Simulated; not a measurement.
This script makes the interaction energy of a dimer with the counterpoise correction of CH2BN, SMILES B1C=N1 with the program, Python API.

`run_dimer.py`:
```python
"""Interaction energy of two CH2BN molecules, with the counterpoise correction."""

import dft as az

FIRST = [
    ("B", (-0.6211, -0.2157, -0.2284)),
    ("C", (0.6361, 0.2231, 0.2476)),
    ("N", (0.2911, -1.0957, 0.2353)),
    ("H", (-1.6602, 0.0791, -0.6954)),
    ("H", (1.354, 1.009, 0.441)),
]
SECOND = [
    ("B", (-3.8583, 1.4479, 0.1324)),
    ("C", (-3.9502, 0.7358, 1.3507)),
    ("N", (-5.0068, 1.4305, 0.8411)),
    ("H", (-3.1894, 1.757, -0.785)),
    ("H", (-3.5211, 0.0899, 2.1051)),
]

def energy(atoms, ghosts=()):
    molecule = az.Crystal.molecule()
    for symbol, xyz in atoms:
        molecule = molecule.atom(symbol, xyz)
    calc = (
        molecule.calculation()
        .basis(gaussian="cc-pVDZ")
        .functional("b3lyp")
    )
    deck = calc.input()
    if ghosts:
        deck = deck.set(az.key.basis.gaussian.ghost_atoms, [{"symbol": s, "position_ang": list(xyz)} for s, xyz in ghosts])
    return az.Session.from_dict(deck).plan().execute().report["free_energy_ev"]

# ghost atoms carry the functions of the partner
both = energy(FIRST + SECOND)
alone = energy(FIRST) + energy(SECOND)
ghosted = energy(FIRST, SECOND) + energy(SECOND, FIRST)
print(f"dimer {both:.6f} eV")
print(f"interaction, uncorrected   {23.060548 * (both - alone):8.3f} kcal/mol")
print(f"interaction, counterpoise  {23.060548 * (both - ghosted):8.3f} kcal/mol")
print(f"basis-set superposition    {23.060548 * (alone - ghosted):8.3f} kcal/mol")
```

How large is the interaction at this pose, and how much of it is basis-set superposition?

Uncorrected it is 0.916 kcal/mol, with the counterpoise correction 1.542 kcal/mol; the difference, 0.63 kcal/mol, is the superposition error. In this basis both values are repulsive.

The output:

`python run_dimer.py` gives:
```text
dimer -6467.530083 eV
interaction, uncorrected      0.916 kcal/mol
interaction, counterpoise     1.542 kcal/mol
basis-set superposition       0.625 kcal/mol
```

Caveats:
- Total energies depend on the basis set; only differences at equal settings carry meaning.
- The dimer is a generated trial pose of unrelaxed monomers, not a minimum, so the figure is no binding energy, and the basis set is small.
- b3lyp holds the VWN-RPA fit, as in Gaussian; the form of ORCA and Turbomole is b3lyp5.
- This level lacks the dispersion part of the attraction (electrostatics and induction are there), which can decide the sign where the interaction is weak.
- Wall time of the script: 9.7 s on 1 thread of Arm Neoverse V1 (shared host), peak memory 0.24 GiB.

(Lines on the test bed's own set-up are left out of the output.)
